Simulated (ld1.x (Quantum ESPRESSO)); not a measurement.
# Pseudopotential generation for cobalt: PAW, PBE

Aim: build the potential from the settings below, then test how well it stands in for the atom: other configurations, scattering, ghost states and the plane-wave cutoff that it needs.

Method: ld1.x (Quantum ESPRESSO) 7.5, PBE, scalar-relativistic.

### Step 1. Settings

Typed settings, in words:

```
element                 : cobalt (Co, Z = 27)
type                    : PAW
frozen core             : [Ne]
valence charge          : 17
reference configuration : 3s2 3p6 3d7 4s1.5 4p0 (charge +0.5)
partial waves           : 3s (bound): rcut 1.40, rcutus 1.60 bohr; 4s (bound): rcut 1.40, rcutus 1.60 bohr; 3p (bound): rcut 1.10, rcutus 1.25 bohr; 4p (bound, empty): rcut 1.10, rcutus 1.25 bohr; 3d (bound): rcut 0.95, rcutus 1.25 bohr; 3d channel at 1.3 Ry: rcut 0.95, rcutus 1.25 bohr
local potential         : all-electron potential smoothed inside 1.35 bohr (lloc = -1)
core correction         : Bessel-smoothed model core inside 1.15 bohr
augmentation charge     : BESSEL, radius 0.90 bohr
```

### Step 2. Generation

Co.in reads:

```
 &input
   title='Co', zed=27., rel=1, dft='PBE', iswitch=3,
   config='[Ar] 3d7 4s1.5 4p0',
   nld=3, rlderiv=1.75, eminld=-10.0, emaxld=5.0, deld=0.04
 /
 &inputp
   pseudotype=3, lpaw=.true., tm=.true., lloc=-1, rcloc=1.35,
   nlcc=.true., new_core_ps=.true., rcore=1.15,
   which_augfun='BESSEL', rmatch_augfun=0.90,
   file_pseudopw='Co.UPF', file_wfcaegen='ae.wfc', file_wfcncgen='nc.wfc', file_beta='beta', file_chi='chi', file_wfcusgen='us.wfc'
 /
6
3S  1  0   2.00   0.00  1.40  1.60  0.0
4S  2  0   1.50   0.00  1.40  1.60  0.0
3P  2  1   6.00   0.00  1.10  1.25  0.0
4P  3  1   0.00   0.00  1.10  1.25  0.0
3D  3  2   7.00   0.00  0.95  1.25  0.0
3D  3  2   0.00   1.30  0.95  1.25  0.0
 &test
   configts(1)='3s2 3p6 3d7 4s1.5 4p0'
 /
```

Command:

```bash
$ ld1.x < Co.in > Co.out
```

What the program wrote to Co.out (without the banner and most projector matrices):

```text
     Program LD1 v.7.5
     --------------------------- All-electron run ----------------------------

     Co
     scalar relativistic calculation

     atomic number is 27.00
     dft =PBE   lsd =0 sic =0 latt =0  beta=0.20 tr2=1.0E-14
     Exchange-correlation= PBE
                           (   1   4   3   4   0   0   0)
     mesh =1193 r(mesh) =  99.89935 a.u. xmin = -7.00 dx = 0.01250
     1 Ry =  13.60569312 eV, c = 137.03599908

     n l     nl                  e(Ry)          e(Ha)          e(eV)
     1 0     1S 1( 2.00)      -558.3936      -279.1968     -7597.3314
     2 0     2S 1( 2.00)       -66.3803       -33.1901      -903.1498
     2 1     2P 1( 6.00)       -56.8949       -28.4475      -774.0949
     3 0     3S 1( 2.00)        -7.8360        -3.9180      -106.6148
     3 1     3P 1( 6.00)        -5.1342        -2.5671       -69.8541
     3 2     3D 1( 7.00)        -0.9107        -0.4554       -12.3909
     4 0     4S 1( 1.50)        -0.6607        -0.3303        -8.9888
     4 1     4P 1( 0.00)        -0.3091        -0.1545        -4.2050

     final scf error:  7.5E-15 reached in  27 iterations

     Etot =   -2786.030079 Ry,   -1393.015039 Ha,  -37905.870282 eV

     Ekin =    2822.016736 Ry,    1411.008368 Ha,   38395.493698 eV
     Encl =   -6666.177656 Ry,   -3333.088828 Ha,  -90697.967496 eV
     Eh   =    1176.570388 Ry,     588.285194 Ha,   16008.055631 eV
     Exc  =    -118.439546 Ry,     -59.219773 Ha,   -1611.452115 eV

     normalization and overlap integrals

     s(1S/1S) =  1.000000  <r> =   0.0562  <r2> =    0.0042  r(max) =   0.0366
     s(2S/2S) =  1.000000  <r> =   0.2555  <r2> =    0.0770  r(max) =   0.2131
     s(2P/2P) =  1.000000  <r> =   0.2250  <r2> =    0.0622  r(max) =   0.1723
     s(3S/3S) =  1.000000  <r> =   0.7738  <r2> =    0.6917  r(max) =   0.6648
     s(3P/3P) =  1.000000  <r> =   0.8163  <r2> =    0.7868  r(max) =   0.6816
     s(3D/3D) =  1.000000  <r> =   1.0597  <r2> =    1.5069  r(max) =   0.6648
     s(4S/4S) =  1.000000  <r> =   2.7438  <r2> =    8.7028  r(max) =   2.2629
     s(4P/4P) =  1.000000  <r> =   3.7233  <r2> =   16.2768  r(max) =   2.9422

     ------------------------ End of All-electron run ------------------------

     --------------------- Generating PAW atomic setup --------------------

      Generating local potential from pseudized AE potential:
      Matching radius rcloc =   1.3500

      Local pseudo, rcloc= 1.355 Estimated cut-off energy=    13.34 Ry

      Computing core charge for nlcc:

       r > 1.15 : true rho core
      Core charge pseudized with two Bessel functions
      Integrated core pseudo-charge :   0.01
      Wfc-us  3S rcutus= 1.615  Estimated cut-off energy=    21.87 Ry
      Wfc-us  4S rcutus= 1.615  Estimated cut-off energy=    45.17 Ry
      Wfc-us  3P rcutus= 1.258  Estimated cut-off energy=    52.71 Ry
      Wfc-us  4P rcutus= 1.258  Estimated cut-off energy=    96.38 Ry
      Wfc-us  3D rcutus= 1.258  Estimated cut-off energy=    72.84 Ry
      Wfc-us  3D rcutus= 1.258  Estimated cut-off energy=   103.16 Ry

     Required augmentation: BESSEL   radius:    0.900000
     Suggested rho cutoff for augmentation: 120.26 Ry

     Estimated PAW energy = -375.852122 Ryd

     The PAW screened D coefficients
    -2.15502     3.11277     0.00000     0.00000     0.00000     0.00000
     3.11277     2.11645     0.00000     0.00000     0.00000     0.00000
     0.00000     0.00000    -3.42936    -0.46165     0.00000     0.00000
     0.00000     0.00000    -0.46165    -0.25019     0.00000     0.00000
     0.00000     0.00000     0.00000     0.00000    -2.43931    -1.49595
     0.00000     0.00000     0.00000     0.00000    -1.49595    -0.95709

     The PAW descreened D coefficients (US)
     4.14437    -2.04129     0.00000     0.00000     0.00000     0.00000
    -2.04129    -3.45194     0.00000     0.00000     0.00000     0.00000
     0.00000     0.00000     0.13399    -0.88981     0.00000     0.00000
     0.00000     0.00000    -0.88981    -0.62295     0.00000     0.00000
     0.00000     0.00000     0.00000     0.00000     2.79829     2.02904
     0.00000     0.00000     0.00000     0.00000     2.02904     1.44422

     ------------------- End of pseudopotential generation -------------------

     [... the all-electron block is printed once more ...]


     Computing logarithmic derivative in   1.75143
     Computing logarithmic derivative in   1.75143
     Computing the partial wave expansion
     R is outside the sphere for l=    0 j= 0.00
     R is outside the sphere for l=    0 j= 0.00
     R is outside the sphere for l=    1 j= 0.00
     R is outside the sphere for l=    1 j= 0.00
     R is outside the sphere for l=    2 j= 0.00
     R is outside the sphere for l=    2 j= 0.00

     ---------------------- Testing the pseudopotential ----------------------

     Co
     scalar relativistic calculation

     atomic number is 27.00   valence charge is 17.00
     dft = SLA  PW   PBX  PBC   lsd =0 sic =0 latt =0  beta=0.20 tr2=1.0E-14
     mesh =1193 r(mesh) =  99.89935 xmin = -7.00 dx = 0.01250

     n l     nl             e AE (Ry)        e PS (Ry)    De AE-PS (Ry)
     1 0     3S   1( 2.00)       -7.83604       -7.83601       -0.00003
     2 1     3P   1( 6.00)       -5.13418       -5.13415       -0.00003
     3 2     3D   1( 7.00)       -0.91071       -0.91069       -0.00002
     2 0     4S   1( 1.50)       -0.66067       -0.66067        0.00000
     3 1     4P   1( 0.00)       -0.30907       -0.30906       -0.00001

     eps = 2.0E-16  iter =  6

     Etot =   -2786.030079 Ry,   -1393.015039 Ha,  -37905.870282 eV
     Etotps =  -375.852083 Ry,    -187.926042 Ha,   -5113.728102 eV

     Ekin =     327.282317 Ry,     163.641158 Ha,    4452.902765 eV
     Encl =    -830.724196 Ry,    -415.362098 Ha,  -11302.578481 eV
     Ehrt =     246.029431 Ry,     123.014715 Ha,    3347.400934 eV
     Ecxc =    -118.439634 Ry,     -59.219817 Ha,   -1611.453320 eV
     (Ecc =      -0.002282 Ry,      -0.001141 Ha,      -0.031046 eV)

     ---------------------- End of pseudopotential test ----------------------
```

Run time: 1.6 s. Hardware: 1 thread of Neoverse-V2, shared host. (Generation and the later configuration tests together.)

All-electron and pseudo partial waves u(r) = r·R(r), from the program's wave files:

```csv
r (bohr),3d AE,3d PS,4p AE,4p PS
0.080,0.0487,0.0027,0.0937,-0.0167
0.160,0.2158,0.0206,0.1139,-0.0631
0.240,0.4274,0.0656,0.0441,-0.1289
0.320,0.6212,0.1429,-0.0504,-0.1997
0.400,0.7709,0.2504,-0.1305,-0.2609
0.480,0.8727,0.3787,-0.1820,-0.3003
0.560,0.9310,0.5135,-0.2039,-0.3112
0.640,0.9542,0.6388,-0.2008,-0.2932
0.720,0.9513,0.7401,-0.1788,-0.2512
0.800,0.9304,0.8079,-0.1439,-0.1937
0.880,0.8979,0.8390,-0.1007,-0.1297
0.960,0.8583,0.8370,-0.0530,-0.0663
1.040,0.8149,0.8105,-0.0034,-0.0075
1.120,0.7699,0.7699,0.0465,0.0458
1.200,0.7248,0.7249,0.0952,0.0952
1.280,0.6806,0.6806,0.1420,0.1420
1.360,0.6379,0.6379,0.1864,0.1864
1.440,0.5971,0.5971,0.2281,0.2281
1.520,0.5584,0.5584,0.2668,0.2668
1.600,0.5218,0.5218,0.3026,0.3026
1.680,0.4874,0.4874,0.3355,0.3355
1.760,0.4552,0.4552,0.3656,0.3656
1.840,0.4250,0.4250,0.3928,0.3928
1.920,0.3967,0.3967,0.4174,0.4174
2.000,0.3703,0.3703,0.4394,0.4394
2.080,0.3457,0.3457,0.4590,0.4590
```

[end of part 1 of 2]
